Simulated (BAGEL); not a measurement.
# CH4N2Si (SMILES N#C[SiH2]N): HF/STO-3G (density fitting with qzvpp-jkfit)

What is the vertical electron affinity of CH4N2Si at HF/STO-3G (density fitting with qzvpp-jkfit)? 

The calculation is run with BAGEL 1.2.2.

## (1) Starting point

CH4N2Si: 8 atoms, total charge 0, spin state singlet. SMILES: `N#C[SiH2]N`. Geometry: a GFN2-xTB relaxation, a rough one for these elements and not checked as a minimum.

Bond lengths: N1–C2 1.145 Å, C2–Si3 1.869 Å, Si3–N4 1.716 Å, Si3–H5 1.471 Å, Si3–H6 1.460 Å, N4–H7 1.006 Å, N4–H8 1.008 Å. Angles: N1–C2–Si3 179.0°, C2–Si3–N4 103.3°, C2–Si3–H5 105.8°, C2–Si3–H6 109.4°, N4–Si3–H5 117.6°, N4–Si3–H6 107.6°, Si3–N4–H7 120.1°, Si3–N4–H8 120.3°, H5–Si3–H6 112.6°, H7–N4–H8 110.3°.

## (2) The energy at HF/STO-3G (density fitting with qzvpp-jkfit)

The input, job.json:

```json
{ "bagel": [

{
  "title": "molecule",
  "basis": "sto-3g",
  "df_basis": "qzvpp-jkfit",
  "angstrom": true,
  "geometry": [
    { "atom": "N", "xyz": [    1.673880,   -0.894910,    2.038860 ] },
    { "atom": "C", "xyz": [    1.098810,   -0.333010,    1.223480 ] },
    { "atom": "Si", "xyz": [    0.185790,    0.604160,   -0.110620 ] },
    { "atom": "N", "xyz": [   -1.059980,   -0.481240,   -0.575490 ] },
    { "atom": "H", "xyz": [    1.198110,    0.950600,   -1.119790 ] },
    { "atom": "H", "xyz": [   -0.450780,    1.781530,    0.472920 ] },
    { "atom": "H", "xyz": [   -1.794110,   -0.173190,   -1.191120 ] },
    { "atom": "H", "xyz": [   -0.851720,   -1.453950,   -0.738240 ] }
  ]
},
{ "title": "hf" },
{ "title": "print", "file": "orbitals.molden", "orbitals": true }

]}
```

Run with:

```
$ BAGEL_NUM_THREADS=1 BAGEL job.json > job.out
```

Standard output:

```text
* using 1 threads per process

  ===============================================================
  ===============================================================

  *** Geometry ***

  { "atom" : "N", "xyz" : [      3.163175,     -1.691135,      3.852887 ] },
  { "atom" : "C", "xyz" : [      2.076450,     -0.629298,      2.312042 ] },
  { "atom" : "Si", "xyz" : [      0.351092,      1.141697,     -0.209042 ] },
  { "atom" : "N", "xyz" : [     -2.003072,     -0.909412,     -1.087518 ] },
  { "atom" : "H", "xyz" : [      2.264100,      1.796374,     -2.116096 ] },
  { "atom" : "H", "xyz" : [     -0.851851,      3.366604,      0.893689 ] },
  { "atom" : "H", "xyz" : [     -3.390377,     -0.327282,     -2.250891 ] },
  { "atom" : "H", "xyz" : [     -1.609518,     -2.747567,     -1.395071 ] },

  Number of auxiliary basis functions:      429

  Since a DF basis is specified, we compute 2- and 3-index integrals:
    o Being stored without compression. Storage requirement is 0.003 GB

  Number of basis functions:       28
  Number of electrons      :       38

    * METHOD: MOLECULE                             0.11

  *** RHF ***

  === Nuclear Repulsion ===
   141.0044350959

      * DIIS with orbital gradients will be used.

  === RHF iteration (sto-3g) ===
      0       -432.70365654          0.02514451           0.01
      1       -432.74984773          0.02145294           0.01
      2       -432.82163834          0.00175722           0.01
      3       -432.82263345          0.00045062           0.01
      4       -432.82273803          0.00009168           0.01
      5       -432.82274206          0.00001633           0.01
      6       -432.82274223          0.00000465           0.01
      7       -432.82274225          0.00000241           0.01
      8       -432.82274225          0.00000060           0.01
      9       -432.82274225          0.00000013           0.01
     10       -432.82274225          0.00000007           0.01
     11       -432.82274225          0.00000003           0.01
     12       -432.82274225          0.00000001           0.01
    * SCF iteration converged.

    * Permanent dipole moment:
           (    0.585006,    -0.655586,     1.362223) a.u.

    * METHOD: HF                                   0.20

    * METHOD: PRINT                                0.00

  ===============================================================
```

It took 0.56 s on 1 thread of Arm Neoverse V2, shared host.

## (3) The doublet anion at the same level

The input, input.json:

```json
{ "bagel" : [

{
  "title" : "molecule",
  "basis" : "sto-3g",
  "df_basis" : "qzvpp-jkfit",
  "angstrom" : "true",
  "geometry" : [
    { "atom" : "N", "xyz" : [    1.673880,   -0.894910,    2.038860 ] },
    { "atom" : "C", "xyz" : [    1.098810,   -0.333010,    1.223480 ] },
    { "atom" : "Si", "xyz" : [    0.185790,    0.604160,   -0.110620 ] },
    { "atom" : "N", "xyz" : [   -1.059980,   -0.481240,   -0.575490 ] },
    { "atom" : "H", "xyz" : [    1.198110,    0.950600,   -1.119790 ] },
    { "atom" : "H", "xyz" : [   -0.450780,    1.781530,    0.472920 ] },
    { "atom" : "H", "xyz" : [   -1.794110,   -0.173190,   -1.191120 ] },
    { "atom" : "H", "xyz" : [   -0.851720,   -1.453950,   -0.738240 ] }
  ]
},
{
  "title" : "uhf",
  "charge" : -1,
  "nopen" : 1
},
{
  "title" : "print",
  "file" : "orbitals.molden",
  "orbitals" : "true"
}

]}
```

Run with:

```
$ BAGEL_NUM_THREADS=1 BAGEL input.json > input.out
```

Standard output:

```text
* using 1 threads per process

  ===============================================================
  ===============================================================

  *** Geometry ***

  { "atom" : "N", "xyz" : [      3.163175,     -1.691135,      3.852887 ] },
  { "atom" : "C", "xyz" : [      2.076450,     -0.629298,      2.312042 ] },
  { "atom" : "Si", "xyz" : [      0.351092,      1.141697,     -0.209042 ] },
  { "atom" : "N", "xyz" : [     -2.003072,     -0.909412,     -1.087518 ] },
  { "atom" : "H", "xyz" : [      2.264100,      1.796374,     -2.116096 ] },
  { "atom" : "H", "xyz" : [     -0.851851,      3.366604,      0.893689 ] },
  { "atom" : "H", "xyz" : [     -3.390377,     -0.327282,     -2.250891 ] },
  { "atom" : "H", "xyz" : [     -1.609518,     -2.747567,     -1.395071 ] },

  Number of auxiliary basis functions:      429

  Since a DF basis is specified, we compute 2- and 3-index integrals:
    o Being stored without compression. Storage requirement is 0.003 GB

  Number of basis functions:       28
  Number of electrons      :       38

    * METHOD: MOLECULE                             0.11

  *** Open-shell HF ***

  === Nuclear Repulsion ===
   141.0044350959

      * DIIS with orbital gradients will be used.

  === UHF iteration (sto-3g) ===
      0       -432.35408182          0.04269579           0.02
      1       -432.46141793          0.02257941           0.02
      2       -432.48137710          0.01520858           0.02
      3       -432.49319703          0.00152064           0.02
      4       -432.49387048          0.00057346           0.02
      5       -432.49402728          0.00035671           0.02
      6       -432.49411723          0.00018113           0.02
      7       -432.49415489          0.00010412           0.02
      8       -432.49417979          0.00007869           0.02
      9       -432.49419799          0.00007170           0.02
     10       -432.49422621          0.00006294           0.02
     11       -432.49424743          0.00005728           0.03
     12       -432.49426502          0.00005073           0.03
     13       -432.49428861          0.00003676           0.03
     14       -432.49428919          0.00002318           0.03
     15       -432.49428638          0.00001789           0.03
     16       -432.49428982          0.00001544           0.03
     17       -432.49429148          0.00001541           0.03
     18       -432.49429600          0.00001391           0.03
     19       -432.49430307          0.00001327           0.03
     20       -432.49430718          0.00001090           0.03
     21       -432.49430868          0.00001064           0.03
     22       -432.49430978          0.00001056           0.03
     23       -432.49431077          0.00001034           0.03
     24       -432.49431261          0.00000818           0.03
     25       -432.49431183          0.00000589           0.03
     26       -432.49431333          0.00000460           0.03
     27       -432.49431369          0.00000219           0.03
     28       -432.49431372          0.00000151           0.03
     29       -432.49431372          0.00000049           0.02
     30       -432.49431373          0.00000037           0.02
     31       -432.49431373          0.00000039           0.02
     32       -432.49431373          0.00000035           0.02
     33       -432.49431374          0.00000028           0.02
     34       -432.49431374          0.00000025           0.02
     35       -432.49431375          0.00000019           0.02
     36       -432.49431375          0.00000012           0.02
     37       -432.49431375          0.00000005           0.02
     38       -432.49431375          0.00000003           0.02
     39       -432.49431375          0.00000003           0.02
     40       -432.49431375          0.00000003           0.02
     41       -432.49431375          0.00000002           0.02
     42       -432.49431375          0.00000002           0.02
     43       -432.49431375          0.00000002           0.02
     44       -432.49431375          0.00000002           0.02
     45       -432.49431375          0.00000002           0.02
     46       -432.49431375          0.00000001           0.02
    * SCF iteration converged.

    * S^2 (UHF) is 0.7576

    * Permanent dipole moment:
           (    1.627728,    -0.972732,     2.490837) a.u.

    * METHOD: UHF                                  1.20

    * METHOD: PRINT                                0.00

  ===============================================================
```

Run time: 1.6 s. Hardware: 1 thread of Arm Neoverse V2, shared host.

## (4) Summary of results

Level: HF/STO-3G (density fitting with qzvpp-jkfit).

```
                                         quantity          value
                    singlet CH4N2Si: total energy  -432.82274 Eh
                   singlet CH4N2Si: dipole moment         4.12 D
                     singlet CH4N2Si: HOMO energy       -8.93 eV
                     singlet CH4N2Si: LUMO energy        9.70 eV
                   singlet CH4N2Si: HOMO–LUMO gap       18.62 eV
                      doublet anion: total energy  -432.49431 Eh
                              doublet anion: ⟨S²⟩          0.758
vertical electron affinity (to the doublet anion)      -8.937 eV
```

What this shows: The anion lies 8.94 eV (206 kcal/mol) above the neutral: the electron isn't bound at this level, and such a value depends on the basis. Without diffuse functions anions come out too high. Hartree–Fock misses the correlation that binds many anions.
